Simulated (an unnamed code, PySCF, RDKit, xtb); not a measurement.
# CHFInSi−: from the formula to a structure, part 2 of 2

Only the formula CHFInSi− is given (charge -1). Aim: find the structure of lowest free energy at 600 K, then its properties.

xtb, the unnamed code and PySCF; isolated molecules. The steps go on from the part before.

### 9 Zero-point energy and free-energy terms

At 600 K and 1 atm, ideal gas, rigid rotor and harmonic oscillator:

```
 label             SMILES     spin  point group  lowest mode (cm⁻¹)  zero-point (kcal/mol)  G − E (kcal/mol)
 c299b  [F][In][CH][Si] ‡  singlet           Cs                  62                    9.4             -38.7
c748ar  [F][InH][C]#[Si-]  singlet           Cs                  71                    7.4             -40.0
```

‡ marks the bonded skeleton alone, with all bonds drawn single: no Lewis structure was assigned that passes a check against the bond lengths.

### 10 The final energy

Single points at CCSD(T)/def2-SVPD + MP2/def2-TZVPPD - MP2/def2-SVPD on the refined geometries decide the order.

c299b, CCSD(T)/def2-SVPD:

Contents of input.yaml:

```yaml
crystal:
  periodic: [false, false, false]
  atoms:
    - symbol: C
      position_ang: [-1.391218, -0.482401, 0.294312]
    - symbol: F
      position_ang: [1.642660, -0.257432, -1.655518]
    - symbol: In
      position_ang: [1.016027, -1.028752, 0.199066]
    - symbol: Si
      position_ang: [-1.597577, 0.300288, -1.161991]
    - symbol: H
      position_ang: [-1.551226, -0.934130, 1.272722]
basis:
  gaussian: {orbitals: def2-SVPD}
total_charge: -1
correlation: {method: ccsd_t, frozen_orbitals: {Si: 5, H: 0, In: 4, C: 1, F: 1}}
```

Run with:

```bash
$ dft run input.yaml --threads 1 --pin off --max-ram 2610MiB --events-out events.jsonl --progress --plain --runs-dir runs
```

What it wrote, cut to the lines that bear on the results:

```text
Warning: RAYON_NUM_THREADS=1 ignored (pool sized by the plan → 1); use --threads N
Functional definition: HF
  name "HF"
[...]
1160 factors; integrals over basis functions are off by at most 8.5e-4 eV
[...]
mean field -16757.81588338 eV, -615.8383748587 hartree, gradient 9.7e-7 eV, S^2 0.000000; 1 other end points of the search recorded, 0 dependent functions left out; unrestricted orbitals would lower it
11 core orbitals not correlated: weight in the atoms' cores, before any rotation towards them, 1.000 or more for the frozen orbitals, at most 0.000 for the correlated occupied ones
reference -16757.81588338 eV, -615.8383748587 hartree; 15, 15 occupied and 81, 81 virtual orbitals, 1160 factors
second order -14.45910141 eV of doubles, -0.00000000 eV of singles
cycle   1  -14.36100593 eV  change    9.8e-2 eV  update   1.4e-1
[...]
cycle  12  -15.03938429 eV  change   -7.1e-6 eV  update   1.8e-5
perturbative correction -0.70156572 eV, -0.0257820645 hartree
Total energy: -16773.55683338 eV, -616.4168441017 hartree
```

It took 51 s on 1 thread of AMD EPYC (Zen 3), shared host; peak memory 0.51 GiB.

### 11 c299b at MP2/def2-TZVPPD

input.yaml, as its differences from that of step 10:

```diff
@@ -14,4 +14,4 @@
 basis:
-  gaussian: {orbitals: def2-SVPD}
+  gaussian: {orbitals: def2-TZVPPD.json}
 total_charge: -1
-correlation: {method: ccsd_t, frozen_orbitals: {Si: 5, H: 0, In: 4, C: 1, F: 1}}
+correlation: {method: mp2, frozen_orbitals: {Si: 5, H: 0, In: 4, C: 1, F: 1}}
```

The basis set def2-TZVPPD is read from a file made from the Basis Set Exchange's data (not shown).

Run with:

```bash
$ dft run input.yaml --threads 1 --pin off --max-ram 2610MiB --events-out events.jsonl --progress --plain --runs-dir runs
```

What it wrote:

```text
Warning: RAYON_NUM_THREADS=1 ignored (pool sized by the plan → 1); use --threads N
[... 2 set-up lines as earlier in the session ...]
  exchange = exact_x
  correlation = 0
1366 factors; integrals over basis functions are off by at most 8.7e-4 eV
mean field evaluation 1: about -16763.0118 eV, gradient 2.4e1 eV
mean field evaluation 2: about -16763.1037 eV, gradient 2.4e1 eV
mean field evaluation 4: about -16764.9147 eV, gradient 3.9e0 eV
mean field evaluation 8: about -16764.9977 eV, gradient 4.7e-1 eV
mean field evaluation 16: about -16765.0009 eV, gradient 2.7e-6 eV
mean field -16765.00092677 eV, -616.1024203331 hartree, gradient 2.7e-6 eV, S^2 0.000000; 0 other end points of the search recorded, 0 dependent functions left out; unrestricted orbitals would lower it
11 core orbitals not correlated: weight in the atoms' cores, before any rotation towards them, 1.000 or more for the frozen orbitals, at most 0.000 for the correlated occupied ones
reference -16765.00092677 eV, -616.1024203331 hartree; 15, 15 occupied and 172, 172 virtual orbitals, 1366 factors
second order -22.40703658 eV of doubles, -0.00000000 eV of singles
Total energy: -16787.40796335 eV, -616.9258637393 hartree
```

It took 23 s on 1 thread of AMD EPYC (Zen 3), shared host; peak memory 0.43 GiB.

### 12 c748ar at CCSD(T)/def2-SVPD

Contents of input.yaml:

```yaml
crystal:
  periodic: [false, false, false]
  atoms:
    - {symbol: C, position_ang: [1.413030, 0.694019, -1.295990]}
    - {symbol: F, position_ang: [-2.005942, -0.153797, -0.960483]}
    - {symbol: In, position_ang: [-0.129973, 0.050966, -0.156393]}
    - {symbol: Si, position_ang: [2.781969, 1.209539, -2.086989]}
    - {symbol: H, position_ang: [-0.483200, -0.455413, 1.467392]}
basis:
  gaussian:
    orbitals: def2-SVPD
total_charge: -1
correlation:
  method: ccsd_t
  frozen_orbitals: {Si: 5, H: 0, In: 4, C: 1, F: 1}
```

Run with:

```bash
$ dft run input.yaml --threads 1 --pin off --max-ram 2610MiB --events-out events.jsonl --progress --plain --runs-dir runs
```

What it wrote, cut to the lines that bear on the results:

```text
Warning: RAYON_NUM_THREADS=1 ignored (pool sized by the plan → 1); use --threads N
[... 2 set-up lines as earlier in the session ...]
[...]
1158 factors; integrals over basis functions are off by at most 4.4e-4 eV
[...]
mean field -16756.62321799 eV, -615.7945452138 hartree, gradient 2.1e-6 eV, S^2 0.000000; 0 other end points of the search recorded, 0 dependent functions left out; unrestricted orbitals would lower it
11 core orbitals not correlated: weight in the atoms' cores, before any rotation towards them, 1.000 or more for the frozen orbitals, at most 0.000 for the correlated occupied ones
reference -16756.62321799 eV, -615.7945452138 hartree; 15, 15 occupied and 81, 81 virtual orbitals, 1158 factors
second order -14.75482599 eV of doubles, -0.00000000 eV of singles
cycle   1  -14.42382084 eV  change    3.3e-1 eV  update   1.5e-1
[...]
cycle  12  -15.13700810 eV  change   -5.4e-6 eV  update   9.3e-6
perturbative correction -0.74121641 eV, -0.0272392007 hartree
Total energy: -16772.50144250 eV, -616.3780592020 hartree
```

Wall time 51 s (1 thread of AMD EPYC (Zen 3), shared host); peak memory 0.51 GiB.

For c299b, c748ar the log finds that unrestricted Hartree-Fock orbitals lie lower, a sign to watch the closed-shell reference there.

### 13 The ranking

Energies in kcal/mol from c299b; G adds the thermal terms to the CCSD(T)/def2-SVPD + MP2/def2-TZVPPD - MP2/def2-SVPD energy.

```
 label             SMILES     spin  PBE0-D3(BJ)/def2-SVPD  HF/def2-SVPD  MP2/def2-SVPD  CCSD(T)/def2-SVPD + MP2/def2-TZVPPD - MP2/def2-SVPD     G  share at equilibrium     T1
 c299b  [F][In][CH][Si] ‡  singlet                    0.0           0.0            0.0                                                  0.0   0.0               100.0 %  0.018
c748ar  [F][InH][C]#[Si-]  singlet                   29.1          27.5           20.7                                                 27.2  25.8               < 0.1 %  0.017
```

‡ marks the bonded skeleton alone, with all bonds drawn single: no Lewis structure was assigned that passes a check against the bond lengths.

Lowest found: c299b, `[F][In][CH][Si]` ‡, a singlet of point group Cs. Bond lengths: C1–In3 2.470 Å, F2–In3 2.104 Å, C1–Si4 1.666 Å, C1–H5 1.089 Å. Angles: C1–In3–F2 104.1°, In3–C1–Si4 101.0°, In3–C1–H5 94.9°, Si4–C1–H5 164.1°.

```xyz
5

C    -1.3912   -0.4824    0.2943
F     1.6427   -0.2574   -1.6555
In    1.0160   -1.0288    0.1991
Si   -1.5976    0.3003   -1.1620
H    -1.5512   -0.9341    1.2727
```

‡ marks the bonded skeleton alone, with all bonds drawn single: no Lewis structure was assigned that passes a check against the bond lengths.

### 14 Density, orbitals and dipole (PBE0/def2-TZVPD)

Contents of input.yaml:

```yaml
crystal:
  periodic: [false, false, false]
  atoms:
    - {symbol: C, position_ang: [-1.391218, -0.482401, 0.294312]}
    - {symbol: F, position_ang: [1.642660, -0.257432, -1.655518]}
    - {symbol: In, position_ang: [1.016027, -1.028752, 0.199066]}
    - {symbol: Si, position_ang: [-1.597577, 0.300288, -1.161991]}
    - {symbol: H, position_ang: [-1.551226, -0.934130, 1.272722]}
basis:
  gaussian:
    orbitals: def2-TZVPD
total_charge: -1
hamiltonian:
  xc: {name: PBE0}
output: {forces: true, orbitals: {seedname: orbitals}}
```

Run with:

```bash
$ dft run input.yaml --threads 1 --pin off --max-ram 2610MiB --events-out events.jsonl --progress --plain --runs-dir runs
```

What it wrote, cut to the lines that bear on the results:

```text
Warning: RAYON_NUM_THREADS=1 ignored (pool sized by the plan → 1); use --threads N
[... 2 set-up lines as earlier in the session ...]
[...]
1231 factors; their error is unknown
[...]
mean field -16817.09098650 eV, -618.0166947203 hartree, gradient 4.5e-5 eV, S^2 0.000000; 0 other end points of the search recorded, 0 dependent functions left out
[...]
reference -16817.09102198 eV, -618.0166960240 hartree; 26, 26 occupied and 159, 159 virtual orbitals, 1231 factors
Total energy: -16817.09102198 eV, -618.0166960240 hartree
Atom 0 at    -1.391218    -0.482401     0.294312 Å, force    -0.075423     0.082706    -0.126569 eV/Å
Atom 1 at     1.642660    -0.257432    -1.655518 Å, force    -0.075336    -0.111498     0.261070 eV/Å
Atom 2 at     1.016027    -1.028752     0.199066 Å, force    -0.028544     0.146451    -0.279832 eV/Å
Atom 3 at    -1.597577     0.300288    -1.161991 Å, force     0.102255    -0.232528     0.411939 eV/Å
Atom 4 at    -1.551226    -0.934130     1.272722 Å, force     0.077049     0.114870    -0.266609 eV/Å
Dipole moment:     0.224338    -0.331507     0.552254 e Å
```

Run time: 22 s. Hardware: 1 thread of AMD EPYC (Zen 3), shared host; peak memory 0.43 GiB.

### 15 Frequencies after a tight-binding relaxation (GFN2-xTB)

Contents of start.xyz:

```xyz
5
c299b
C     -1.391218    -0.482401     0.294312
F      1.642660    -0.257432    -1.655518
In     1.016027    -1.028752     0.199066
Si    -1.597577     0.300288    -1.161991
H     -1.551226    -0.934130     1.272722
```

Run with:

```bash
$ xtb start.xyz --gfn 2 --ohess tight --chrg -1
```

What it wrote, cut to the lines that bear on the results:

```text
* xtb version 6.7.1
[...]
          :  # basis functions                  29          :
[...]
          :  # electrons                        20          :
[...]
          :  Hamiltonian                  GFN2-xTB          :
[...]
          :  net charge                         -1          :
          :  unpaired electrons                  0          :
[...]
   *** convergence criteria satisfied after 15 iterations ***
[...]
   *** GEOMETRY OPTIMIZATION CONVERGED AFTER 13 ITERATIONS ***
[...]
   *** convergence criteria satisfied after 3 iterations ***
[...]
         ::                     SUMMARY                     ::
         :::::::::::::::::::::::::::::::::::::::::::::::::::::
         :: total energy             -10.504003548691 Eh    ::
         :: gradient norm              0.000255220529 Eh/a0 ::
         :: HOMO-LUMO gap              2.415920223657 eV    ::
         ::.................................................::
         :: SCC energy               -10.560227462737 Eh    ::
         :: -> isotropic ES            0.183870593834 Eh    ::
         :: -> anisotropic ES          0.006563159607 Eh    ::
         :: -> anisotropic XC         -0.012835931873 Eh    ::
         :: -> dispersion             -0.003773231607 Eh    ::
         :: repulsion energy           0.056223914046 Eh    ::
         :: add. restraining           0.000000000000 Eh    ::
         :: total charge              -1.000000000000 e     ::
         :::::::::::::::::::::::::::::::::::::::::::::::::::::
[...]
        10        2.0000           -0.0929825              -2.5302 (HOMO)
        11                         -0.0041993              -0.1143 (LUMO)
[...]
     #   Z          covCN         q      C6AA      α(0)
     1   6 C        2.509    -0.359    38.523    10.139
     2   9 F        0.590    -0.613    16.582     4.802
     3  49 In       1.940    -0.054   382.317    43.360
     4  14 Si       1.539     0.109   202.867    30.349
     5   1 H        0.924    -0.084     5.022     3.504
[...]
          | TOTAL ENERGY              -10.504003548696 Eh   |
          | TOTAL ENTHALPY            -10.483493442634 Eh   |
          | TOTAL FREE ENERGY         -10.524866755588 Eh   |
          | GRADIENT NORM               0.000255205197 Eh/α |
[...]
```

### 16 Electronic excitations (TD-PBE0/def2-SVPD)

An in-house driver calls PySCF's response routines at TD-PBE0/def2-SVPD; it has no typed input.

What it wrote:

```text
coarse grid: 27456 points
cycle   1  E = -614.9905405908  dE = -1.863e+01  |g| = 2.363e+00  |ddm| = 1.331e+01
cycle   2  E = -531.4564351975  dE =  8.353e+01  |g| = 9.295e+00  |ddm| = 1.554e+02
cycle   3  E = -617.2382031890  dE = -8.578e+01  |g| = 1.291e+00  |ddm| = 1.552e+02
cycle   4  E = -616.9617117212  dE =  2.765e-01  |g| = 1.704e+00  |ddm| = 2.892e+00
cycle   5  E = -617.7342815255  dE = -7.726e-01  |g| = 2.187e-01  |ddm| = 1.759e+00
cycle   6  E = -617.7531943015  dE = -1.891e-02  |g| = 9.435e-02  |ddm| = 6.516e-01
cycle   7  E = -617.7557011934  dE = -2.507e-03  |g| = 3.598e-02  |ddm| = 1.836e-01
cycle   8  E = -617.7559847915  dE = -2.836e-04  |g| = 1.932e-02  |ddm| = 5.280e-02
cycle   9  E = -617.7560819842  dE = -9.719e-05  |g| = 1.627e-03  |ddm| = 2.392e-02
cycle  10  E = -617.7560829624  dE = -9.782e-07  |g| = 5.976e-04  |ddm| = 4.256e-03
final grid: 54160 points
cycle  11  E = -617.7560278262  dE = -5.904e-09  |g| = 8.768e-04  |ddm| = 2.463e-03
cycle  12  E = -617.7560268383  dE =  9.879e-07  |g| = 1.997e-03  |ddm| = 3.079e-03
cycle  13  E = -617.7560280824  dE = -1.244e-06  |g| = 2.315e-04  |ddm| = 2.071e-03
cycle  14  E = -617.7560281025  dE = -2.016e-08  |g| = 4.785e-05  |ddm| = 4.310e-04
cycle  15  E = -617.7560281031  dE = -5.302e-10  |g| = 1.395e-05  |ddm| = 4.871e-05
converged SCF energy = -617.7560281031

Static polarisability (au): isotropic 124.136, principal 92.873 103.372 176.163

Singlet excitations
state   eV       nm        f      main configurations
  1   3.0745    403.3   0.05067   H->L 0.92
  2   3.1744    390.6   0.11047   H->L+1 0.87, H-1->L 0.08
  3   3.5158    352.6   0.00635   H-1->L+1 0.74, H->L+2 0.17
  4   3.6789    337.0   0.01821   H->L+2 0.75, H-1->L+1 0.20
  5   4.0489    306.2   0.26124   H->L+3 0.82, H-1->L 0.14
  6   4.1055    302.0   0.02365   H-1->L 0.67, H->L+3 0.12, H->L+4 0.12
  7   4.4439    279.0   0.12829   H->L+5 0.60, H->L+4 0.21, H-1->L+2 0.16
  8   4.6433    267.0   0.23257   H->L+4 0.59, H->L+5 0.24

Triplet excitations (Tamm-Dancoff, eV): 2.3246 2.3848 3.0389
```

The roots found:

```
excited state  energy (eV)  strength
            1        3.075    0.0507
            2        3.174    0.1105
            3        3.516    0.0063
            4        3.679    0.0182
            5        4.049    0.2612
            6        4.106    0.0237
            7        4.444    0.1283
            8        4.643    0.2326
```

### 17 One electron fewer at the same geometry (PBE0/def2-TZVPD)

Contents of input.yaml:

```yaml
crystal:
  periodic: [false, false, false]
  atoms:
    - symbol: C
      position_ang: [-1.391218, -0.482401, 0.294312]
    - symbol: F
      position_ang: [1.642660, -0.257432, -1.655518]
    - symbol: In
      position_ang: [1.016027, -1.028752, 0.199066]
    - symbol: Si
      position_ang: [-1.597577, 0.300288, -1.161991]
    - symbol: H
      position_ang: [-1.551226, -0.934130, 1.272722]
basis:
  gaussian:
    orbitals: def2-TZVPD
magnetization:
  spin_polarized: true
  initial_magnetization: 1
hamiltonian:
  xc: pbe0
```

Run with:

```bash
$ dft run input.yaml --threads 1 --pin off --max-ram 2610MiB --events-out events.jsonl --progress --plain --runs-dir runs
```

What it wrote:

```text
Warning: RAYON_NUM_THREADS=1 ignored (pool sized by the plan → 1); use --threads N
[... 2 set-up lines as earlier in the session ...]
  parameter a = 0.25
  parameter kappa = 0.804
  parameter beta = 0.06672455060314922
  exchange = (1 - a)*pbe_x(kappa = kappa, mu = beta*pi^2/3) + a*exact_x
  correlation = pbe_c(beta = beta)
1231 factors; their error is unknown
mean field evaluation 1: about -16799.2207 eV, gradient 5.7e1 eV
mean field evaluation 2: about -16744.1274 eV, gradient 1.1e2 eV
mean field evaluation 4: about -16812.1655 eV, gradient 2.1e1 eV
mean field evaluation 8: about -16814.2763 eV, gradient 1.5e-1 eV
mean field evaluation 16: about -16814.3346 eV, gradient 2.5e-3 eV
mean field evaluation 32: about -16814.3183 eV, gradient 1.6e0 eV
mean field -16814.33464369 eV, -617.9154009904 hartree, gradient 1.5e-5 eV, S^2 0.763583; 2 other end points of the search recorded, 0 dependent functions left out
reference -16814.33468148 eV, -617.9154023789 hartree; 26, 25 occupied and 159, 160 virtual orbitals, 1231 factors
Total energy: -16814.33468148 eV, -617.9154023789 hartree
```

Run time: 47 s. Hardware: 1 thread of AMD EPYC (Zen 3), shared host; peak memory 0.52 GiB.

Difference from the parent: 2.76 eV.

### 18 The triplet at the same geometry (PBE0/def2-TZVPD)

input.yaml, as its differences from that of step 17:

```diff
@@ -18,4 +18,5 @@
   spin_polarized: true
-  initial_magnetization: 1
+  initial_magnetization: 2
+total_charge: -1
 hamiltonian:
-  xc: pbe0
+  xc: {name: PBE0}
```

Run with:

```bash
$ dft run input.yaml --threads 1 --pin off --max-ram 2610MiB --events-out events.jsonl --progress --plain --runs-dir runs
```

What it wrote, cut to the lines that bear on the results:

```text
Warning: RAYON_NUM_THREADS=1 ignored (pool sized by the plan → 1); use --threads N
[... 7 set-up lines as earlier in the session ...]
1231 factors; their error is unknown
mean field evaluation 1: about -16805.6113 eV, gradient 4.0e1 eV
mean field evaluation 2: about -16728.1895 eV, gradient 9.8e1 eV
mean field evaluation 4: about -16811.0418 eV, gradient 2.0e1 eV
mean field evaluation 8: about -16814.6586 eV, gradient 4.8e-1 eV
mean field evaluation 16: about -16814.7213 eV, gradient 1.4e-2 eV
mean field evaluation 32: about -16814.6816 eV, gradient 2.8e0 eV
mean field evaluation 64: about -16814.0951 eV, gradient 3.5e0 eV
mean field -16814.80799514 eV, -617.9327963354 hartree, gradient 1.1e-5 eV, S^2 2.012034; 7 other end points of the search recorded, 0 dependent functions left out
reference -16814.80803058 eV, -617.9327976375 hartree; 27, 25 occupied and 158, 160 virtual orbitals, 1231 factors
Total energy: -16814.80803058 eV, -617.9327976375 hartree
```

Wall time 4.8 min (1 thread of AMD EPYC (Zen 3), shared host); peak memory 0.77 GiB.

It lies 2.28 eV above the singlet.

### 19 Stability of the closed-shell solution (PBE0/def2-SVP)

Contents of run.py:

```python
from pyscf import gto, dft

molecule = gto.M(
    atom='''
C       -1.391218      -0.482401       0.294312
F        1.642660      -0.257432      -1.655518
In       1.016027      -1.028752       0.199066
Si      -1.597577       0.300288      -1.161991
H       -1.551226      -0.934130       1.272722
''',
    charge=-1,
    max_memory=1860,
    spin=0,
    basis='def2-svp',
    ecp={'In': 'def2-svp'},
    verbose=3,
)

calc0 = dft.RKS(molecule)
calc0.xc = 'pbe0'
calc0 = calc0.density_fit(auxbasis='def2-universal-jkfit')
calc0.max_cycle = 100
calc0.grids.level = 3
calc0.kernel()
if not calc0.converged:
    calc0 = calc0.newton().run(calc0.mo_coeff, calc0.mo_occ)

etot = calc0.e_tot
print('Final energy', etot)
mo_i, mo_e, stable_i, stable_e = calc0.stability(internal=True, external=True, return_status=True)
print('stable: internal', stable_i, 'external', stable_e)
```

Run with:

```bash
$ OMP_NUM_THREADS=1 python run.py
```

What it wrote:

```text
converged SCF energy = -617.727066253708
Final energy -617.727066253708
<class 'pyscf.df.df_jk.DFRKS'> wavefunction is stable in the internal stability analysis
<class 'pyscf.df.df_jk.DFRKS'> wavefunction is stable in the real -> complex stability analysis
<class 'pyscf.df.df_jk.DFRKS'> wavefunction is stable in the RHF/RKS -> UHF/UKS stability analysis
stable: internal True external True
```

### 20 Results

This closing draws on all 2 parts.

| quantity | value |
| --- | --- |
| lowest structure found | [F][In][CH][Si] ‡, singlet, Cs |
| next finalist | [F][InH][C]#[Si-], singlet, 25.8 kcal/mol higher in G |
| share at equilibrium, among the finalists | 100.0 % |
| funnel | 62 starts, 23 minima at GFN2-xTB, 6 screening runs, 3 rescued, 4 relaxed, 2 ranked |
| harmonic wavenumbers, lowest and highest (PBE0-D3(BJ)/def2-SVPD) | 62 and 3257 cm⁻¹ |
| rotational constants, same geometry | 0.1797, 0.06319, 0.04675 cm⁻¹ |
| HOMO energy (PBE0/def2-TZVPD) | -1.13 eV |
| LUMO energy (PBE0/def2-TZVPD) | 2.81 eV |
| HOMO–LUMO gap (to an unbound level, set by the basis) (PBE0/def2-TZVPD) | 3.94 eV |
| lowest excitation (TD-PBE0/def2-SVPD) | 3.07 eV (f = 0.051) |
| strongest of the states computed, same level | 4.05 eV (f = 0.261) |
| lowest triplet excitation, same level, Tamm-Dancoff | 2.32 eV |
| vertical detachment energy | 2.76 eV |
| vertical triplet less singlet | +2.28 eV |

In words: The search ends on `[F][In][CH][Si]` ‡. The margin of 25.8 kcal/mol over the next finalist is beyond the usual error of the last level; it says nothing of structures that weren't ranked. PBE0-D3(BJ)/def2-SVPD, HF/def2-SVPD and MP2/def2-SVPD already put its bonding pattern lowest among the structures in one piece. Spin-orbit coupling, which matters for elements this heavy, is left out. In an anion, excitations above the detachment energy lie in the continuum and hang on the basis, so they needn't be bound states. The search is not exhaustive (a finite list of starts, one conformer a finalist), so a lower isomer can't be ruled out.

‡ marks the bonded skeleton alone, with all bonds drawn single: no Lewis structure was assigned that passes a check against the bond lengths.
